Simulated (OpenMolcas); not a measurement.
# GaClF (SMILES [F][Ga][Cl]) at 6 levels

Wanted: a comparison of 6 runs (UHF/STO-3G, U-r2SCAN/cc-pVTZ, UBHLYP/cc-pVTZ, UPBE/cc-pVTZ, UPBE0/cc-pVTZ, ROMP2/cc-pVTZ) of GaClF. 

Program for the calculation: OpenMolcas 26.06.

**1. The molecule**

The species is GaClF (3 atoms), meant as a doublet with charge 0. As SMILES, `[F][Ga][Cl]`. One bond was lengthened or shortened from a relaxed shape.

Bond lengths: F1–Ga2 2.021 Å, Ga2–Cl3 2.157 Å. Angles: F1–Ga2–Cl3 117.7°.

**2. A single-point energy at UHF/STO-3G (run 1)**

mol.xyz reads:

```xyz
3

F     -1.644195     0.242852    -0.884833
Ga     0.066400     0.649600     0.112200
Cl     1.343900    -1.010300     0.629300
```

calc.inp reads:

```
&GATEWAY
  BasLib=$CurrDir
  Coord=mol.xyz
  Basis=STO-3G
  Group=NoSym

&SEWARD

&SCF
  UHF
  Spin=2
  Thresholds=1e-10 1e-07 1e-07 1e-05
  PrOrbitals=0
```

The basis set STO-3G is read from a file made from the Basis Set Exchange's data (not shown).

Command:

```
$ export MOLCAS_MEM=1860
$ pymolcas calc.inp > calc.log
```

The program printed:

```text
--- Start Module: gateway ---
[...]
--- Stop Module: gateway /rc=_RC_ALL_IS_WELL_ ---
--- Start Module: seward ---
[...]
      Basis functions           32
--- Stop Module: seward /rc=_RC_ALL_IS_WELL_ ---
--- Start Module: scf ---
[...]
       Convergence after  56 Iterations
[...]
::    Total SCF energy                              -2453.6029301788
[...]
      Total spin, S                                     0.5483326910
[...]
      Total electronic charge=   57.000000
      Total            charge=   -0.000000
[...]
      Dipole Moment (debye):
      Origin of the operator (angstrom)=    0.1655    0.1144    0.1052
                   X= -1.0174E+00               Y=  1.5674E-01               Z= -5.4683E-01           Total=  1.1657E+00
      Quadrupole Moment (debye*angstrom):
[...]
--- Stop Module: scf /rc=_RC_ALL_IS_WELL_ ---
[...]
```

It took 4.2 s on 1 thread of Intel Xeon Platinum 8259CL at 2.50GHz (Skylake/Cascade Lake), shared host; peak memory 0.37 GiB.

**3. A single-point energy at U-r2SCAN/cc-pVTZ (run 2)**

coord.xyz reads:

```xyz
3

F     -1.644195     0.242852    -0.884833
Ga     0.066400     0.649600     0.112200
Cl     1.343900    -1.010300     0.629300
```

job.input reads:

```
* ClFGa Kohn-Sham DFT
&GATEWAY
BasLib=$CurrDir
Coord=coord.xyz
Basis=cc-pVTZ
Group=NoSym
&SEWARD
GridInput
Grid=UltraFine
End of Grid
&SCF
UHF
Spin=2
KSDFT=2
1.0 MGGA_X_R2SCAN
1.0 MGGA_C_R2SCAN
Thresholds=1e-10 1e-07 1e-07 1e-05
PrOrbitals=0
```

The basis set cc-pVTZ is read from a file made from the Basis Set Exchange's data (not shown).

Command:

```
$ export MOLCAS_MEM=1860
$ pymolcas job.input > job.log
```

The program printed:

```text
--- Start Module: gateway ---
[...]
--- Stop Module: gateway /rc=_RC_ALL_IS_WELL_ ---
--- Start Module: seward ---
[...]
      Basis functions          107
--- Stop Module: seward /rc=_RC_ALL_IS_WELL_ ---
[...]
--- Start Module: scf ---
[...]
       Convergence after  19 Iterations
[...]
::    Total KS-DFT energy                           -2484.9586902034
[...]
      Total spin, S                                     0.5026383361
[...]
      Total electronic charge=   57.000000
      Total            charge=   -0.000000
[...]
      Dipole Moment (debye):
      Origin of the operator (angstrom)=    0.1655    0.1144    0.1052
                   X=  1.8051E+00               Y=  1.8191E+00               Z=  1.2132E+00           Total=  2.8354E+00
      Quadrupole Moment (debye*angstrom):
[...]
--- Stop Module: scf /rc=_RC_ALL_IS_WELL_ ---
[...]
```

Wall time 67 s (1 thread of Intel Xeon Platinum 8259CL at 2.50GHz (Skylake/Cascade Lake), shared host); peak memory 0.62 GiB.

Runs 3 to 5 aren't shown in full; the table further down has their settings and results.

**4. A single-point energy at ROMP2/cc-pVTZ (run 6)**

mol.xyz is that of step 2.

test.inp reads:

```
* ClFGa ROMP2

&GATEWAY
 BasLib
 $CurrDir
 Coord
 mol.xyz
 Basis
 cc-pVTZ
 Group
 NoSym

&SEWARD

&SCF
 UHF
 Spin
 2
 Thresholds
 1e-10 1e-07 1e-07 1e-05
 PrOrbitals
 1 1

&RASSCF
 FileOrb
 $Project.UnaOrb
 Spin
 2
 Nactel
 1 0 0
 Inactive
 28
 Ras2
 1
 OutOrbitals
 Canonical
 OrbListing
 Few

&CASPT2
 IPEA
 0.0
 Frozen
 15
```

The basis set cc-pVTZ is read from a file made from the Basis Set Exchange's data (not shown).

Command:

```
$ export MOLCAS_MEM=1860
$ pymolcas test.inp > test.log
```

The program printed:

```text
--- Start Module: gateway ---
[...]
--- Stop Module: gateway /rc=_RC_ALL_IS_WELL_ ---
[...]
      Basis functions          107
[...]
       Convergence after  18 Iterations
[...]
::    Total SCF energy                              -2482.3409365487
[...]
      Total spin, S                                     0.5053130299
[...]
--- Start Module: rasscf ---
[...]
      Number of active orbitals                  1
[...]
      Spin quantum number                      0.5
[...]
      Active orbitals                            1
[...]
      Number of CSFs                             1
[...]
      Number of root(s) required                 1
[...]
      Convergence after  9 iterations
[...]
      printout of CI-coefficients larger than  0.05 for root  1
      energy=   -2482.338675
      conf/sym  1     Coeff  Weight
             1  u   1.00000 1.00000
      Natural orbitals and occupation numbers for root  1
      sym 1:   1.000000
      ************************************************************************************************************************
      *                                                    Final results                                                     *
[...]
::    RASSCF root number  1 Total energy:  -2482.33867541
[...]
      Total electronic charge=   57.000000
      Total            charge=   -0.000000
[...]
      Dipole Moment (debye):
      Origin of the operator (angstrom)=    0.1655    0.1144    0.1052
                   X=  2.2839E+00               Y=  2.3417E+00               Z=  1.5395E+00           Total=  3.6152E+00
      Quadrupole Moment (debye*angstrom):
[...]
--- Stop Module: rasscf /rc=_RC_ALL_IS_WELL_ ---
[...]
--- Start Module: caspt2 ---
[...]
 ###    WARNING: User changed nr of frozen orbitals.                         ###
 ###############################################################################
[...]
      E2 (Variational):          -0.5743865280
      Total energy:           -2482.9130619419
[...]
      Reference weight:           0.85774
[...]
::    CASPT2 Root  1     Total energy:  -2482.91306194
[...]
--- Stop Module: caspt2 /rc=_RC_ALL_IS_WELL_ ---
[...]
```

Wall time 34 s (1 thread of Intel Xeon Platinum 8259CL at 2.50GHz (Skylake/Cascade Lake), shared host); peak memory 0.62 GiB.

**5. All runs side by side**

| run | level | integration grid | frozen core orbitals | energy (Eh) | dipole moment (D) | HOMO energy (eV) | LUMO energy (eV) | wall time |
| --- | --- | --- | --- | --- | --- | --- | --- | --- |
| 1 | UHF/STO-3G | – | – | -2453.602930 | 1.17 | -7.41 | 1.79 | 4.2 s |
| 2 | U-r2SCAN/cc-pVTZ | UltraFine | – | -2484.958690 | 2.84 | -7.07 | -5.25 | 67 s |
| 3 | UBHLYP/cc-pVTZ | UltraFine | – | -2484.977702 | 3.26 | -8.88 | -3.96 | 45 s |
| 4 | UPBE/cc-pVTZ | UltraFine | – | -2484.470978 | 2.65 | -6.64 | -5.60 | 46 s |
| 5 | UPBE0/cc-pVTZ | UltraFine | – | -2484.539605 | 2.97 | -7.84 | -4.71 | 52 s |
| 6 | ROMP2/cc-pVTZ | – | 15 | -2482.913062 | – | – | – | 34 s |

**6. Outcome**

| quantity | value |
| --- | --- |
| run 6: total energy | -2482.91306 Eh |

**Reading.** Over runs 1, 2, 3, 4, 5 the dipole moment (its size) runs from 1.17 D (UHF/STO-3G) to 3.26 D (UBHLYP/cc-pVTZ). The two ends differ in method and basis. Totals of different functionals can't be ranked against each other. In run 1 the basis is minimal, so the values are rough. All runs together took 4.1 min, the longest 67 s.
